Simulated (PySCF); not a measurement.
# One shape, several levels: C7H9N (2,3-Lutidine)

Wanted: a comparison of 6 runs (M06-L/def2-SVP, PBE/def2-SVP, SVWN5/def2-SVP, TPSS/def2-SVP, r2SCAN/def2-SVP, revPBE/def2-SVP) of C7H9N (2,3-Lutidine). 

Program for the calculation: PySCF 2.14.0.

### 1 Starting point

The species is C7H9N (17 atoms), meant as a singlet with charge 0. SMILES: `Cc1cccnc1C`. The shape is that of a PBE0-D4/def2-TZVP optimisation.

Some bond lengths: C1–C2 1.495 Å, C2–C3 1.386 Å, C3–C4 1.385 Å, C4–C5 1.383 Å, C5–N6 1.328 Å, C2–C7 1.404 Å, N6–C7 1.330 Å, C7–C8 1.496 Å, C1–H9 1.094 Å, C1–H10 1.091 Å, C1–H11 1.094 Å, C3–H12 1.086 Å, C4–H13 1.083 Å, C5–H14 1.087 Å, C8–H15 1.088 Å, C8–H16 1.094 Å. Some angles: C1–C2–C3 121.4°, C1–C2–C7 121.1°, C3–C2–C7 117.5°, C2–C3–C4 120.0°, C3–C4–C5 117.9°, C4–C5–N6 123.3°, C5–N6–C7 118.7°, C2–C7–N6 122.6°, C2–C7–C8 120.8°, N6–C7–C8 116.6°.

### 2 A single-point energy at M06-L/def2-SVP (run 1)

input.py reads:

```python
from pyscf import gto, dft

molecule = gto.Mole()
molecule.atom = '''
C    1.018310  -1.258020   1.134980
C    0.516970  -0.310510   0.092430
C    1.300760   0.050020  -0.991900
C    0.807450   0.930450  -1.940670
C   -0.472320   1.422950  -1.763360
N   -1.243570   1.093200  -0.733550
C   -0.768180   0.247740   0.176740
C   -1.675910  -0.090700   1.316290
H    1.029550  -0.794440   2.125830
H    2.032280  -1.589610   0.907340
H    0.382260  -2.144940   1.209870
H    2.300470  -0.361390  -1.091370
H    1.400940   1.227510  -2.796780
H   -0.903050   2.116220  -2.480800
H   -2.619120   0.438960   1.197060
H   -1.875640  -1.165680   1.361360
H   -1.231230   0.188250   2.276510
'''
molecule.verbose = 3
molecule.basis = 'def2-svp'
molecule.max_memory = 1860
molecule.spin = 0
molecule.build()

calc0 = dft.RKS(molecule)
calc0.xc = 'm06-l'
calc0.grids.level = 5
calc0.conv_tol = 1e-10
calc0.kernel()
if not calc0.converged:
    calc0 = calc0.newton().run(calc0.mo_coeff, calc0.mo_occ)

etot = calc0.e_tot
print('E = %.10f Eh' % etot)
```

Command:

```bash
OMP_NUM_THREADS=1 python input.py
```

The log of the run:

```text
converged SCF energy = -326.641564795528
E = -326.6415647955 Eh
```

Run time: 2.3 min. Hardware: 1 thread of Intel Xeon at 2.70GHz, shared host; peak memory 1.2 GiB.

### 3 The energy at PBE/def2-SVP (run 2)

mol.xyz reads:

```xyz
17

C      1.018310    -1.258020     1.134980
C      0.516970    -0.310510     0.092430
C      1.300760     0.050020    -0.991900
C      0.807450     0.930450    -1.940670
C     -0.472320     1.422950    -1.763360
N     -1.243570     1.093200    -0.733550
C     -0.768180     0.247740     0.176740
C     -1.675910    -0.090700     1.316290
H      1.029550    -0.794440     2.125830
H      2.032280    -1.589610     0.907340
H      0.382260    -2.144940     1.209870
H      2.300470    -0.361390    -1.091370
H      1.400940     1.227510    -2.796780
H     -0.903050     2.116220    -2.480800
H     -2.619120     0.438960     1.197060
H     -1.875640    -1.165680     1.361360
H     -1.231230     0.188250     2.276510
```

job.py reads:

```python
# 2,3-Lutidine
from pyscf import gto, dft

mol = gto.Mole()
mol.atom = 'mol.xyz'
mol.spin = 0
mol.charge = 0
mol.max_memory = 1860
mol.basis = 'def2-svp'
mol.verbose = 3
mol.build()

mf = dft.RKS(mol, xc='pbe')
mf.conv_tol = 1e-10
mf.grids.level = 5
mf.kernel()
if not mf.converged:
    mf = mf.newton().run(mf.mo_coeff, mf.mo_occ)

e_final = mf.e_tot
print('E(%s) = %.9f' % ('PBE', e_final))
```

Command:

```bash
OMP_NUM_THREADS=1 python job.py
```

The log of the run:

```text
converged SCF energy = -326.256262808189
E(PBE) = -326.256262808
```

It took 75 s on 1 thread of Intel Xeon at 2.70GHz, shared host; peak memory 1.2 GiB.

Runs 3 to 4 aren't shown in full; the table further down has their settings and results.

### 4 A single-point energy at r2SCAN/def2-SVP (run 5)

calc.py reads:

```python
# 2,3-Lutidine
from pyscf import gto, dft

system = gto.Mole()
system.atom = '''
C    1.018310  -1.258020   1.134980
C    0.516970  -0.310510   0.092430
C    1.300760   0.050020  -0.991900
C    0.807450   0.930450  -1.940670
C   -0.472320   1.422950  -1.763360
N   -1.243570   1.093200  -0.733550
C   -0.768180   0.247740   0.176740
C   -1.675910  -0.090700   1.316290
H    1.029550  -0.794440   2.125830
H    2.032280  -1.589610   0.907340
H    0.382260  -2.144940   1.209870
H    2.300470  -0.361390  -1.091370
H    1.400940   1.227510  -2.796780
H   -0.903050   2.116220  -2.480800
H   -2.619120   0.438960   1.197060
H   -1.875640  -1.165680   1.361360
H   -1.231230   0.188250   2.276510
'''
system.charge = 0
system.basis = 'def2-svp'
system.max_memory = 1860
system.verbose = 4
system.build()

mf = dft.RKS(system)
mf.xc = 'r2scan'
mf.conv_tol = 1e-10
mf.grids.level = 5
mf.kernel()
if not mf.converged:
    mf = mf.newton().run(mf.mo_coeff, mf.mo_occ)

e_final = mf.e_tot
print(f'total energy: {e_final:.8f} hartree')
```

Command:

```bash
OMP_NUM_THREADS=1 python calc.py
```

The log of the run:

```text
PySCF version 2.14.0

[... 94 lines left out ...]
converged SCF energy = -326.484696482873
total energy: -326.48469648 hartree
```

It took 2.3 min on 1 thread of Intel Xeon at 2.70GHz, shared host; peak memory 1.2 GiB.

### 5 A single-point energy at revPBE/def2-SVP (run 6)

run.py reads:

```python
# 2,3-Lutidine
from pyscf import gto, dft

mol = gto.M(
    atom=[
    ('C', (1.018310, -1.258020, 1.134980)),
    ('C', (0.516970, -0.310510, 0.092430)),
    ('C', (1.300760, 0.050020, -0.991900)),
    ('C', (0.807450, 0.930450, -1.940670)),
    ('C', (-0.472320, 1.422950, -1.763360)),
    ('N', (-1.243570, 1.093200, -0.733550)),
    ('C', (-0.768180, 0.247740, 0.176740)),
    ('C', (-1.675910, -0.090700, 1.316290)),
    ('H', (1.029550, -0.794440, 2.125830)),
    ('H', (2.032280, -1.589610, 0.907340)),
    ('H', (0.382260, -2.144940, 1.209870)),
    ('H', (2.300470, -0.361390, -1.091370)),
    ('H', (1.400940, 1.227510, -2.796780)),
    ('H', (-0.903050, 2.116220, -2.480800)),
    ('H', (-2.619120, 0.438960, 1.197060)),
    ('H', (-1.875640, -1.165680, 1.361360)),
    ('H', (-1.231230, 0.188250, 2.276510)),
],
    charge=0,
    verbose=4,
    spin=0,
    max_memory=1860,
    basis='def2-svp',
)

mf = dft.RKS(mol)
mf.xc = 'revpbe'
mf.grids.level = 5
mf.conv_tol = 1e-10
mf.kernel()
if not mf.converged:
    mf = mf.newton().run(mf.mo_coeff, mf.mo_occ)

e_final = mf.e_tot
print('E = %.10f Eh' % e_final)
```

Command:

```bash
OMP_NUM_THREADS=1 python run.py
```

The log of the run:

```text
PySCF version 2.14.0

[... 93 lines left out ...]
converged SCF energy = -326.590827341487
E = -326.5908273415 Eh
```

Wall time 74 s (1 thread of Intel Xeon at 2.70GHz, shared host); peak memory 1.2 GiB.

### 6 All runs side by side

```csv
run,level,energy (Eh),dipole moment (D),HOMO energy (eV),LUMO energy (eV),wall time
1,M06-L/def2-SVP,-326.641565,2.13,-5.80,-1.14,2.3 min
2,PBE/def2-SVP,-326.256263,2.06,-5.41,-1.28,75 s
3,SVWN5/def2-SVP,-323.726926,2.13,-5.49,-1.49,45 s
4,TPSS/def2-SVP,-326.747468,2.06,-5.55,-1.14,2.3 min
5,r2SCAN/def2-SVP,-326.484696,2.13,-5.79,-1.18,2.3 min
6,revPBE/def2-SVP,-326.590827,2.05,-5.38,-1.21,74 s
```

### 7 What came out

| quantity | value |
| --- | --- |
| run 6: total energy | -326.59083 Eh |
| run 6: dipole moment | 2.05 D |
| run 6: HOMO energy | -5.38 eV |
| run 6: LUMO energy | -1.21 eV |
| run 6: HOMO–LUMO gap | 4.16 eV |

What this shows: The dipole moment (its size) runs from 2.05 D (revPBE/def2-SVP) to 2.13 D (SVWN5/def2-SVP). The HOMO–LUMO gap runs from 4.01 eV (SVWN5/def2-SVP) to 4.65 eV (M06-L/def2-SVP). Totals of different functionals can't be ranked against each other. All runs together took 10 min, the longest 2.3 min.
